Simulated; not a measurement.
# NbSi2N4: what a guessed cell relaxes into, part 2 of 2

Aim: relax a trial structure of NbSi2N4 and see where it ends.

DFT PBE, scalar-relativistic, plane waves, PAW. Earlier steps stand in the parts before.

**4. Final relaxation**

The end of the coarse run is made exact in the group found at a tolerance of 0.06 Å and reduced to its primitive cell.

The input, input.yaml:

```yaml
crystal:
  lattice:
    - [5.1910889682, 0.0, 0.0]
    - [0.0, 5.1910889682, 0.0]
    - [0.0, 0.0, 2.8657925752]
  atoms:
    - { symbol: Nb, position: [0.0, 0.0, 0.0] }
    - { symbol: Si, position: [0.0, 0.5, 0.5] }
    - { symbol: Si, position: [0.5, 0.0, 0.5] }
    - { symbol: "N", position: [0.272422693, 0.272422693, 0.0] }
    - { symbol: "N", position: [0.727577307, 0.272422693, 0.0] }
    - { symbol: "N", position: [0.727577307, 0.727577307, 0.0] }
    - { symbol: "N", position: [0.272422693, 0.727577307, 0.0] }
basis:
  ecutwfc: 420
kpoints:
  mp_grid: { grid: [8, 8, 14] }
hamiltonian:
  xc: pbe
scf:
  occupations: { method: gaussian, width: 0.1 }
output:
  forces: true
  stress: true
  eigenvalues: true
relax:
  adjacent_minimum: "off"
  f_tol: 0.01
  max_steps: 80
  cell: { stress_tol: 0.05 }
```

On the command line:

```bash
$ dft run input.yaml --threads 1 --pin off --max-ram 2048MiB --backend cpu --events-out ev --progress --plain --runs-dir out
```

Output:

```text
Warning: RAYON_NUM_THREADS=1 ignored (pool sized by the plan → 1); use --threads N
[... 10 set-up lines as earlier in the session ...]
Crystal: 7 atoms, lattice volume = 77.226 Å³
Basis set: ecut = 420 eV, 1497 PW (Γ), exchange–correlation on 72×72×40 points (8 copies of the dense FFT grid, shifted against one another)
Bands: 28, of which v1, the nominal top of the filled ones, is band 21 counted from 1 (20 counted from 0)
[... 1 set-up line as earlier in the session ...]
Space group: P4/mmm (ITA 123), of the structure as read, at distance tolerance 4.3e-5 Å
k-points: 120 of 896
[... 10 set-up lines as earlier in the session ...]
SCF iter   1: F=—  HF=-7351.175732 eV  |F-HF|=—  |Δ(HF+E_count)|=         —  Δρ=1.26e-2  dr2=6.93e-2  ethr=1.77e-3  ⟨swp⟩=6.2  Hψ=15934  notcnv=0
preconditioner: auto → LDOS  [metal: Δε(μ)=0.004 eV  Ē_g=8.910 eV  σ=0.100 eV  W_gap=0.02  n_scr=14 (ndim 8)  ℏωp=24.3 eV  f_vac=0.012  D(μ)=3.65/eV (n_scr^D=38)  β→1.0]
SCF iter   2: F=—  HF=-7351.164004 eV  |F-HF|=—  |Δ(HF+E_count)|=   1.17e-2  Δρ=4.55e-3  dr2=1.12e-2  ethr=1.69e-4  ⟨swp⟩=2.5  Hψ=7211  notcnv=0  defer=58
SCF iter   3: F=—  HF=-7351.160854 eV  |F-HF|=—  |Δ(HF+E_count)|=   3.15e-3  Δρ=8.99e-4  dr2=3.87e-4  ethr=2.73e-5  ⟨swp⟩=2.0  Hψ=5116  notcnv=0  defer=58
SCF iter   4: F=—  HF=-7351.160846 eV  |F-HF|=—  |Δ(HF+E_count)|=   7.67e-6  Δρ=1.56e-4  dr2=1.94e-5  ethr=9.45e-7  ⟨swp⟩=2.0  Hψ=4965  notcnv=0  defer=58
SCF iter   5: F=—  HF=-7351.160844 eV  |F-HF|=—  |Δ(HF+E_count)|=   2.22e-6  Δρ=3.09e-5  dr2=4.96e-7  ethr=4.73e-8  ⟨swp⟩=2.1  Hψ=4710  notcnv=0  defer=57
SCF iter   6: F=-7351.160844 eV  HF=-7351.160844 eV  |F-HF|=4.30e-9  |Δ(HF+E_count)|=   4.92e-7  Δρ=4.85e-6  dr2=1.29e-8  ethr=2.44e-10  ⟨swp⟩=9.8  Hψ=16804  notcnv=0
SCF 1 converged in 6 iterations: F = -7351.160844 eV  dr2 = 1.29e-8
relax step   1: F+E_penalty+E_count = -7351.16084447 eV  Δ(F+E_penalty+E_count) = +0.000e0 eV  max|allowed force component| = 3.621e-2 eV/Å  Δτ_max = 0.0000 Å  P = -0.545 GPa  Ω = 77.226 Å³  (6 SCF iters, dr2 threshold 1.00e-7 eV, accepted)
Crystal: 7 atoms, lattice volume = 76.964 Å³
[... 2 set-up lines as earlier in the session ...]
iter 1 solved again at ethr=9.30e-6 eV; its pass at ethr=3.10e-3 eV (dr2=3.81e-3 eV) is discarded
SCF iter   1: F=—  HF=-7351.167283 eV  |F-HF|=—  |Δ(HF+E_count)|=         —  Δρ=2.46e-3  dr2=3.60e-3  ethr=9.30e-6  ⟨swp⟩=2.0  Hψ=18290  notcnv=0
preconditioner: auto → Kerker (q_TF=auto, 2.456 Å⁻¹)  [metal: Δε(μ)=0.008 eV  Ē_g=8.918 eV  σ=0.100 eV  W_gap=0.04  n_scr=14 (ndim 8)  ℏωp=24.3 eV  f_vac=0.007  D(μ)=3.80/eV (n_scr^D=38)]
SCF iter   2: F=—  HF=-7351.166786 eV  |F-HF|=—  |Δ(HF+E_count)|=   4.97e-4  Δρ=1.20e-3  dr2=9.89e-4  ethr=8.79e-6  ⟨swp⟩=1.0  Hψ=3362  notcnv=0
SCF iter   3: F=—  HF=-7351.166625 eV  |F-HF|=—  |Δ(HF+E_count)|=   1.61e-4  Δρ=2.29e-4  dr2=6.96e-5  ethr=2.41e-6  ⟨swp⟩=2.5  Hψ=5030  notcnv=0
SCF iter   4: F=—  HF=-7351.166624 eV  |F-HF|=—  |Δ(HF+E_count)|=   1.27e-6  Δρ=6.70e-5  dr2=9.74e-6  ethr=1.70e-7  ⟨swp⟩=2.4  Hψ=5145  notcnv=0
iter 5 did not close the SCF: its close was put off for the readings that it lacked (scf_convergence_deferred on its scf_iter line)
SCF iter   5: F=-7351.166628 eV  HF=-7351.166627 eV  |F-HF|=3.75e-7  |Δ(HF+E_count)|=   3.34e-6  Δρ=2.32e-5  dr2=6.53e-7  ethr=2.38e-8  ⟨swp⟩=2.1  Hψ=4807  notcnv=0
SCF iter   6: F=-7351.166628 eV  HF=-7351.166628 eV  |F-HF|=1.86e-8  |Δ(HF+E_count)|=   5.81e-7  Δρ=5.57e-6  dr2=2.11e-8  ethr=1.59e-9  ⟨swp⟩=3.4  Hψ=13334  notcnv=0
SCF 2 converged in 6 iterations: F = -7351.166628 eV  dr2 = 2.11e-8
relax step   2: F+E_penalty+E_count = -7351.16662774 eV  Δ(F+E_penalty+E_count) = -5.783e-3 eV  max|allowed force component| = 7.988e-2 eV/Å  Δτ_max = 0.0118 Å  P = -0.053 GPa  Ω = 76.964 Å³  energy of the carried Pulay correction = +7.495e-4 eV  (6 SCF iters, dr2 threshold 7.00e-7 eV, accepted)
Crystal: 7 atoms, lattice volume = 76.804 Å³
iter 1 solved again at ethr=1.06e-6 eV; its pass at ethr=3.10e-3 eV (dr2=4.35e-4 eV) is discarded
SCF iter   1: F=—  HF=-7351.170037 eV  |F-HF|=—  |Δ(HF+E_count)|=         —  Δρ=6.48e-4  dr2=4.65e-4  ethr=1.06e-6  ⟨swp⟩=3.0  Hψ=17742  notcnv=0
preconditioner: auto → Kerker (q_TF=auto, 2.457 Å⁻¹)  [metal: Δε(μ)=0.014 eV  Ē_g=8.923 eV  σ=0.100 eV  W_gap=0.08  n_scr=14 (ndim 8)  ℏωp=24.3 eV  f_vac=0.008  D(μ)=3.72/eV (n_scr^D=38)]
SCF iter   2: F=—  HF=-7351.169990 eV  |F-HF|=—  |Δ(HF+E_count)|=   4.64e-5  Δρ=3.41e-4  dr2=1.36e-4  ethr=1.06e-6  ⟨swp⟩=1.0  Hψ=3362  notcnv=0
SCF iter   3: F=—  HF=-7351.169965 eV  |F-HF|=—  |Δ(HF+E_count)|=   2.57e-5  Δρ=3.74e-5  dr2=1.31e-6  ethr=3.32e-7  ⟨swp⟩=2.3  Hψ=4419  notcnv=0
iter 4 did not close the SCF: its close was put off for the readings that it lacked (scf_convergence_deferred on its scf_iter line)
SCF iter   4: F=-7351.169964 eV  HF=-7351.169964 eV  |F-HF|=1.59e-9  |Δ(HF+E_count)|=   3.34e-7  Δρ=7.18e-6  dr2=2.73e-8  ethr=3.20e-9  ⟨swp⟩=2.3  Hψ=5375  notcnv=0
iter 5 did not close the SCF: its close was put off for the readings that it lacked (scf_convergence_deferred on its scf_iter line)
SCF iter   5: F=-7351.169964 eV  HF=-7351.169964 eV  |F-HF|=1.96e-10  |Δ(HF+E_count)|=   5.79e-9  Δρ=1.62e-6  dr2=3.14e-9  ethr=6.67e-11  ⟨swp⟩=2.2  Hψ=5516  notcnv=0
SCF iter   6: F=-7351.169964 eV  HF=-7351.169964 eV  |F-HF|=5.28e-11  |Δ(HF+E_count)|=  7.12e-10  Δρ=5.59e-7  dr2=3.76e-10  ethr=7.66e-12  ⟨swp⟩=1.2  Hψ=9478  notcnv=0
SCF 3 converged in 6 iterations: F = -7351.169964 eV  dr2 = 3.76e-10
relax step   3: F+E_penalty+E_count = -7351.16996429 eV  Δ(F+E_penalty+E_count) = -3.337e-3 eV  max|allowed force component| = 4.872e-2 eV/Å  Δτ_max = 0.0003 Å  P = -0.088 GPa  Ω = 76.804 Å³  energy of the carried Pulay correction = +1.207e-3 eV  (6 SCF iters, dr2 threshold 7.00e-7 eV, accepted)
Crystal: 7 atoms, lattice volume = 76.576 Å³
iter 1 solved again at ethr=7.75e-6 eV; its pass at ethr=3.10e-3 eV (dr2=3.18e-3 eV) is discarded
SCF iter   1: F=—  HF=-7351.171941 eV  |F-HF|=—  |Δ(HF+E_count)|=         —  Δρ=1.74e-3  dr2=3.18e-3  ethr=7.75e-6  ⟨swp⟩=1.0  Hψ=13822  notcnv=0
preconditioner: auto → Kerker (q_TF=auto, 2.459 Å⁻¹)  [metal: Δε(μ)=0.007 eV  Ē_g=8.927 eV  σ=0.100 eV  W_gap=0.04  n_scr=14 (ndim 8)  ℏωp=24.4 eV  f_vac=0.007  D(μ)=3.75/eV (n_scr^D=38)]
SCF iter   2: F=—  HF=-7351.171583 eV  |F-HF|=—  |Δ(HF+E_count)|=   3.58e-4  Δρ=7.20e-4  dr2=6.27e-4  ethr=7.75e-6  ⟨swp⟩=1.0  Hψ=3360  notcnv=0
SCF iter   3: F=—  HF=-7351.171532 eV  |F-HF|=—  |Δ(HF+E_count)|=   5.07e-5  Δρ=1.31e-4  dr2=2.36e-5  ethr=1.53e-6  ⟨swp⟩=1.3  Hψ=3511  notcnv=0
SCF iter   4: F=—  HF=-7351.171529 eV  |F-HF|=—  |Δ(HF+E_count)|=   2.92e-6  Δρ=4.34e-5  dr2=3.15e-6  ethr=5.77e-8  ⟨swp⟩=2.5  Hψ=5245  notcnv=0
iter 5 did not close the SCF: its close was put off for the readings that it lacked (scf_convergence_deferred on its scf_iter line)
SCF iter   5: F=-7351.171530 eV  HF=-7351.171530 eV  |F-HF|=1.19e-7  |Δ(HF+E_count)|=   3.11e-7  Δρ=1.49e-5  dr2=2.08e-7  ethr=7.67e-9  ⟨swp⟩=2.0  Hψ=4952  notcnv=0
SCF iter   6: F=-7351.171530 eV  HF=-7351.171530 eV  |F-HF|=2.73e-8  |Δ(HF+E_count)|=   1.65e-7  Δρ=4.02e-6  dr2=1.96e-8  ethr=5.08e-10  ⟨swp⟩=2.6  Hψ=11646  notcnv=0
SCF 4 converged in 6 iterations: F = -7351.171530 eV  dr2 = 1.96e-8
relax step   4: F+E_penalty+E_count = -7351.17152970 eV  Δ(F+E_penalty+E_count) = -1.565e-3 eV  max|allowed force component| = 1.524e-2 eV/Å  Δτ_max = 0.0073 Å  P = -0.334 GPa  Ω = 76.576 Å³  energy of the carried Pulay correction = +1.863e-3 eV  (6 SCF iters, dr2 threshold 6.80e-7 eV, accepted)
Crystal: 7 atoms, lattice volume = 76.391 Å³
iter 1 solved again at ethr=4.93e-7 eV; its pass at ethr=3.10e-3 eV (dr2=2.02e-4 eV) is discarded
SCF iter   1: F=—  HF=-7351.172257 eV  |F-HF|=—  |Δ(HF+E_count)|=         —  Δρ=3.51e-4  dr2=1.96e-4  ethr=4.93e-7  ⟨swp⟩=2.0  Hψ=16347  notcnv=0
preconditioner: auto → Kerker (q_TF=auto, 2.460 Å⁻¹)  [metal: Δε(μ)=0.001 eV  Ē_g=8.946 eV  σ=0.100 eV  W_gap=0.01  n_scr=14 (ndim 8)  ℏωp=24.4 eV  f_vac=0.007  D(μ)=3.69/eV (n_scr^D=38)]
SCF iter   2: F=—  HF=-7351.172263 eV  |F-HF|=—  |Δ(HF+E_count)|=   6.46e-6  Δρ=1.83e-4  dr2=6.47e-5  ethr=4.77e-7  ⟨swp⟩=1.0  Hψ=3362  notcnv=0
SCF iter   3: F=—  HF=-7351.172249 eV  |F-HF|=—  |Δ(HF+E_count)|=   1.37e-5  Δρ=4.02e-5  dr2=2.43e-6  ethr=1.58e-7  ⟨swp⟩=2.0  Hψ=4637  notcnv=0
SCF iter   4: F=—  HF=-7351.172249 eV  |F-HF|=—  |Δ(HF+E_count)|=   7.10e-9  Δρ=1.47e-5  dr2=3.94e-7  ethr=5.92e-9  ⟨swp⟩=2.7  Hψ=5309  notcnv=0
iter 5 did not close the SCF: its close was put off for the readings that it lacked (scf_convergence_deferred on its scf_iter line)
SCF iter   5: F=-7351.172250 eV  HF=-7351.172250 eV  |F-HF|=8.56e-9  |Δ(HF+E_count)|=   9.06e-8  Δρ=6.28e-6  dr2=5.55e-8  ethr=9.62e-10  ⟨swp⟩=2.0  Hψ=5108  notcnv=0
SCF iter   6: F=-7351.172250 eV  HF=-7351.172250 eV  |F-HF|=2.24e-9  |Δ(HF+E_count)|=   3.00e-8  Δρ=1.27e-6  dr2=1.43e-9  ethr=1.35e-10  ⟨swp⟩=2.1  Hψ=11006  notcnv=0
SCF 5 converged in 6 iterations: F = -7351.172250 eV  dr2 = 1.43e-9
relax step   5: F+E_penalty+E_count = -7351.17224958 eV  Δ(F+E_penalty+E_count) = -7.199e-4 eV  max|allowed force component| = 6.717e-4 eV/Å  Δτ_max = 0.0001 Å  P = +0.020 GPa  Ω = 76.391 Å³  energy of the carried Pulay correction = +2.395e-3 eV  (6 SCF iters, dr2 threshold 3.08e-7 eV, accepted)
Initial wavefunctions: pseudopotential atomic-orbital guess (no wavefunctions were taken with the density)
iter 1 solved again at ethr=5.86e-8 eV; its pass at ethr=3.10e-3 eV (dr2=2.40e-5 eV) is discarded
SCF iter   1: F=—  HF=-7351.170023 eV  |F-HF|=—  |Δ(HF+E_count)|=         —  Δρ=7.38e-5  dr2=6.12e-7  ethr=5.86e-8  ⟨swp⟩=4.1  Hψ=26048  notcnv=0
preconditioner: auto → Kerker (q_TF=auto, 2.460 Å⁻¹)  [metal: Δε(μ)=0.015 eV  Ē_g=8.947 eV  σ=0.100 eV  W_gap=0.08  n_scr=14 (ndim 8)  ℏωp=24.4 eV  f_vac=0.007  D(μ)=3.68/eV (n_scr^D=38)]
SCF iter   2: F=—  HF=-7351.170066 eV  |F-HF|=—  |Δ(HF+E_count)|=   4.21e-5  Δρ=3.91e-5  dr2=1.31e-7  ethr=1.49e-9  ⟨swp⟩=2.0  Hψ=5348  notcnv=0
SCF iter   3: F=—  HF=-7351.170066 eV  |F-HF|=—  |Δ(HF+E_count)|=   5.70e-7  Δρ=3.55e-6  dr2=1.87e-9  ethr=3.19e-10  ⟨swp⟩=2.0  Hψ=5332  notcnv=0
SCF iter   4: F=—  HF=-7351.170066 eV  |F-HF|=—  |Δ(HF+E_count)|=   4.75e-9  Δρ=5.42e-7  dr2=1.94e-10  ethr=4.56e-12  ⟨swp⟩=2.0  Hψ=5328  notcnv=0
iter 5 did not close the SCF: its close was put off for the readings that it lacked (scf_convergence_deferred on its scf_iter line)
SCF iter   5: F=-7351.170066 eV  HF=-7351.170066 eV  |F-HF|=7.28e-12  |Δ(HF+E_count)|=  1.14e-10  Δρ=1.60e-7  dr2=5.07e-11  ethr=1.00e-12  ⟨swp⟩=1.8  Hψ=3558  notcnv=0
SCF iter   6: F=-7351.170066 eV  HF=-7351.170066 eV  |F-HF|=1.82e-12  |Δ(HF+E_count)|=  2.46e-11  Δρ=5.36e-8  dr2=4.54e-12  ethr=1.00e-12  ⟨swp⟩=3.3  Hψ=12057  notcnv=0
SCF 6 converged in 6 iterations: F = -7351.170066 eV  dr2 = 4.54e-12
relax step   6: F+E_penalty+E_count = -7351.17006610 eV  Δ(F+E_penalty+E_count) = +2.183e-3 eV  max|allowed force component| = 7.808e-4 eV/Å  Δτ_max = 0.0000 Å  P = -0.028 GPa  Ω = 76.391 Å³  stress off target by 3.98e-2 GPa  SCF on the basis re-selected at this cell (its energy is not comparable with the rows above)  (6 SCF iters)
basis re-selected at this cell: Δ(F+E_penalty+E_count) = +2.183e-3 eV, ΔP = -0.048 GPa vs the last step (what re-selecting the basis moved, of the pressure what is left beyond the Pulay correction that the steps carried, after the strain that the cell walked since its last selection, with what the two solves' SCF thresholds leave and, on support functions, any second-order correction that the steps lacked; it is no measure of the basis error at this ecutwfc). This SCF's stress stands 3.98e-2 GPa from its target on what of the cell is left free (relax.cell.stress_tol is 5.00e-2 GPa) and its largest allowed force component is 7.81e-4 eV/Å (relax.f_tol is 1.00e-2 eV/Å): within both
SCF converged after 6 iterations
Free energy (F): -7351.170066 eV
Harris-Foulkes:  -7351.170066 eV  (|F-HF|=1.82e-12)
Internal energy: -7351.151644 eV  (E = F + TS)
E sigma→0 (E₀):  -7351.160855 eV
Entropy (-TS):   -0.018422 eV (-2.632 meV/atom)
Fermi energy:    11.394461 eV
--- Per-component energies (eV) ---
  E_band       = -46.305122
  E_kinetic    = 984.404486
  E_local      = -1823.673981  (includes V_loc(G=0)·N_el)
  E_nonlocal   = 352.068791
  E_hartree    = 616.257975
  E_xc         = -523.977266
  E_vxc        = -609.101050  (∫ρ·V_xc dr)
  E_paw        = -4601.736286  (= ΣΔE_a)
  E_vpaw       = -182.519635  (= ΣTr[D̂ρ^β])
  E_aug_tail   = 0.000352  (compensation charges beyond the density's cutoff)
  E_ewald      = -2354.495715
  E_smearing   = -0.018422  (= −TS)
  E_closure    = 0.000000  (closes the sum)
  Σ components = -7351.170066   (vs F -7351.170066, Δ=0.00e0)
--- Forces (eV/Å), atoms counted from 1 ---
  atom   1  Nb    -0.00000000     0.00000000     0.00000000
  atom   2  Si     0.00000000    -0.00000000     0.00000000
  atom   3  Si    -0.00000000     0.00000000     0.00000000
  atom   4  N      0.00078078     0.00078078     0.00000000
  atom   5  N     -0.00078078     0.00078078     0.00000000
  atom   6  N     -0.00078078    -0.00078078     0.00000000
  atom   7  N      0.00078078    -0.00078078     0.00000000
  max |Σ_I F_I| component: 6.94e-18 eV/Å
--- Stress (GPa, compression-positive) ---
       -0.039771       0.000000       0.000000
        0.000000      -0.039771       0.000000
        0.000000       0.000000      -0.004561
  P = ⅓ Tr σ = -0.0280 GPa (-0.280 kbar)
--- Band table (eV; the first three rows and the last of 120) ---
  k-point 0: bands = ["-43.8504", "-20.2599", "-20.2599", "-19.5117", "-5.7396", "-2.6900", "-2.6900", "-2.3021", "0.2130", "5.5007", "6.0505", "6.0505", "6.9255", "8.9545", "9.4500", "9.4500", "9.4508", "9.5920", "11.3956", "11.4179", "11.4179", "11.5255", "12.5732", "14.0526", "14.0526", "14.3885", "14.8139", "14.8139"]
  k-point 1: bands = ["-43.8455", "-20.2543", "-20.2543", "-19.5576", "-5.6811", "-2.6490", "-2.6490", "-2.2698", "0.2920", "5.5303", "6.0968", "6.0968", "6.6765", "8.9960", "9.0597", "9.0597", "9.4623", "9.8386", "11.2047", "11.4366", "11.4366", "11.5517", "12.5462", "13.7620", "14.3142", "14.3142", "14.7029", "14.7029"]
  k-point 2: bands = ["-43.8319", "-20.2385", "-20.2385", "-19.6848", "-5.5107", "-2.5299", "-2.5299", "-2.1774", "0.5270", "5.5019", "6.0963", "6.2244", "6.2244", "8.1912", "8.1912", "9.3919", "9.4914", "10.3247", "10.7038", "11.4883", "11.4883", "11.6247", "11.9801", "13.0398", "13.8659", "13.8659", "15.4165", "15.4165"]
  k-point 119: bands = ["-43.7511", "-20.3884", "-20.1483", "-20.1483", "-3.2678", "-2.1656", "-2.1656", "-2.1143", "2.8606", "2.8606", "5.2197", "5.6431", "6.3245", "6.8595", "6.8595", "7.1689", "7.6889", "10.3426", "10.5074", "10.5074", "11.3637", "11.3637", "12.2954", "12.2954", "13.2326", "14.4586", "15.7754", "15.9370"]
--- Relaxed structure (5 steps of the walk, 5 accepted, 1 SCFs on fresh bases) ---
  F+E_penalty+E_count = -7351.17006610 eV   max|allowed force component| = 7.808e-4 eV/Å   (the final SCF, on the basis selected at the relaxed cell)
  cell:  # Å, volume = 76.3914 Å³
    - [5.151082245563008, 0.0, 0.0]
    - [0.0, 5.151082245563008, 0.0]
    - [0.0, 0.0, 2.8790399798294004]
  atoms:
    - { symbol: Nb, position: [-4.624720163030898e-20, -2.2564158859949216e-20, 0.0] }
    - { symbol: Si, position: [-4.6247201630309224e-20, 0.5, 0.49999999999999994] }
    - { symbol: Si, position: [0.5, -2.2564158859949216e-20, 0.49999999999999994] }
    - { symbol: N, position: [0.2749733482817224, 0.2749733482817224, 0.0] }
    - { symbol: N, position: [0.7250266517182775, 0.2749733482817224, 0.0] }
    - { symbol: N, position: [0.7250266517182775, 0.7250266517182775, 0.0] }
    - { symbol: N, position: [0.2749733482817224, 0.7250266517182775, 0.0] }
```

Run time: 64 s. Hardware: 1 thread of Intel Xeon Platinum 8488C (Sapphire Rapids), shared host; peak memory 0.57 GiB.

Step by step:

| step | E - E(step 1) (eV/cell) | largest force component (eV/Å) | pressure (GPa) | volume (Å³) |
| --- | --- | --- | --- | --- |
| 1 | 0.0000 | 0.0362 | -0.54 | 77.23 |
| 2 | -0.0058 | 0.0799 | -0.05 | 76.96 |
| 3 | -0.0091 | 0.0487 | -0.09 | 76.80 |
| 4 | -0.0107 | 0.0152 | -0.33 | 76.58 |
| 5 | -0.0114 | 0.0007 | 0.02 | 76.39 |
| 6 | -0.0092 | 0.0008 | -0.03 | 76.39 |

Step 1 is the start. Step 6 repeats the geometry before it on a plane-wave basis chosen anew for that cell, so its energy need not be comparable with the rows above.

|  | before | after | change |
| --- | --- | --- | --- |
| a (Å) | 5.191 | 5.151 | -0.8 % |
| b (Å) | 5.191 | 5.151 | -0.8 % |
| c (Å) | 2.866 | 2.879 | +0.5 % |
| volume (Å³/atom) | 11.03 | 10.91 | -1.1 % |
| shortest distance (Å) | 2.000 | 2.003 | +0.2 % |
| space group (0.01 Å) | P4/mmm | P4/mmm | same |

The run keeps the 16 symmetry operations of the start, so it could not have lowered the symmetry.

**5. Changing settings: ecutwfc 200 eV, hubbard.sites [{species: Nb, l: d, u_eff: 6.0}], hubbard.double_counting fll, eigensolver.kind davidson**

The input, input.yaml:

```yaml
crystal:
  lattice:
    - [5.1510822456, 0.0, 0.0]
    - [0.0, 5.1510822456, 0.0]
    - [0.0, 0.0, 2.8790399798]
  atoms:
    - { symbol: Nb, position: [0.0, 0.0, 0.0] }
    - { symbol: Si, position: [0.0, 0.5, 0.5] }
    - { symbol: Si, position: [0.5, 0.0, 0.5] }
    - { symbol: "N", position: [0.2749733483, 0.2749733483, 0.0] }
    - { symbol: "N", position: [0.7250266517, 0.2749733483, 0.0] }
    - { symbol: "N", position: [0.7250266517, 0.7250266517, 0.0] }
    - { symbol: "N", position: [0.2749733483, 0.7250266517, 0.0] }
basis:
  ecutwfc: "200 eV"
kpoints:
  mp_grid: { grid: [8, 8, 14] }
hamiltonian:
  xc: pbe
  hubbard: { sites: [{ species: Nb, l: d, u_eff: 6.0 }], double_counting: fll }
scf:
  occupations: { method: gaussian, width: 0.1 }
  eigensolver: { kind: davidson }
output:
  forces: true
  eigenvalues: true
  stress: true
```

On the command line:

```bash
$ dft run input.yaml --threads 1 --pin off --max-ram 2048MiB --backend cpu --events-out ev --progress --plain --runs-dir out
```

Output, shortened:

```text
Warning: basis.ecutwfc = 200 eV is below the records' recommended 420 eV, and the density's cutoff is lower with it unless basis.ecutrho_ratio is high enough to keep the records' density cutoff: compare with a run at a higher cutoff
Warning: RAYON_NUM_THREADS=1 ignored (pool sized by the plan → 1); use --threads N
Nb: projections on atomic orbitals take those of the free atom [Ar 3d10] 4s2 4p6 4d4 5s1, of charge +0.00 (hamiltonian.pseudopotentials.projection_atoms); the dataset's partial waves leave at most 4.9e-6 of an orbital's norm unspanned inside its sphere
Si: projections on atomic orbitals take those of the free atom [Ne] 3s2 3p2, of charge +0.00 (hamiltonian.pseudopotentials.projection_atoms); the dataset's partial waves leave at most 6.1e-8 of an orbital's norm unspanned inside its sphere
[...]
SCF converged after 9 iterations
Free energy (F): -7330.237318 eV
[...]
E sigma→0 (E₀):  -7330.229394 eV
Entropy (-TS):   -0.015848 eV (-2.264 meV/atom)
Fermi energy:    11.723411 eV
[...]
--- Forces (eV/Å), atoms counted from 1 ---
  atom   1  Nb     0.00000000     0.00000000     0.00000000
  atom   2  Si     0.00000000     0.00000000     0.00000000
  atom   3  Si    -0.00000000     0.00000000     0.00000000
  atom   4  N      0.43222316     0.43222316     0.00000000
  atom   5  N     -0.43222316     0.43222316     0.00000000
  atom   6  N     -0.43222316    -0.43222316     0.00000000
  atom   7  N      0.43222316    -0.43222316     0.00000000
[...]
--- Stress (GPa, compression-positive) ---
       12.468327       0.000000       0.000000
        0.000000      12.468327       0.000000
        0.000000       0.000000       6.361996
  P = ⅓ Tr σ = 10.4329 GPa (104.329 kbar)
--- Band table (eV; the first three rows and the last of 120) ---
[... band rows left out ...]
[...]
Occupation matrices written to <dir>
```

Wall time 10 s (1 thread of Intel Xeon Platinum 8488C (Sapphire Rapids), shared host); peak memory 0.45 GiB.

| run | ending | energy change | pressure (GPa) | gap (eV) | force (eV/Å) | cycles | time |
| --- | --- | --- | --- | --- | --- | --- | --- |
| step 4 | converged | 0 | 0.0 | 0.00 | 0.00 | - | 64 s |
| variant | converged | +2.99 eV/atom (U changed: no physical gain or loss) | 10.4 | 0.00 | 0.61 | 9 | 10 s |

Changing the cutoff, Hubbard U and solver moves the energy by +2.99 eV/atom, and the pressure goes from 0.0 to 10.4 GPa and the largest force goes from 0.00 to 0.61 eV/Å. The U term adds an energy of its own, so the shift says nothing about which run is better. The log warns that the cutoff is under what these potentials recommend, so the shift holds truncation error.

**6. Outcome**

What follows sums up all 2 parts. Changes of volume or cell count from the first structure of part 1.

| quantity | value |
| --- | --- |
| symmetry at the end (tolerance 0.05 Å) | space group P4/mmm (No. 123) |
| conventional cell | a = 5.151 Å, b = 5.151 Å, c = 2.879 Å, α = 90.00°, β = 90.00°, γ = 90.00° |
| volume | 10.91 Å³/atom |
| energy over the elements (uncorrected; H, N, O, F and Cl as molecules) | +1.26 eV/atom |
| gap on the mesh | none (metal) |

What this shows: The space group P4/mmm (No. 123) is kept, and the volume per atom shrinks by 12.2 % from the first guess. The formation energy is positive, so the separate elements lie lower. No finished test with a distortion of lower symmetry is shown, so the end may be a saddle point. Other magnetic orders were not searched.
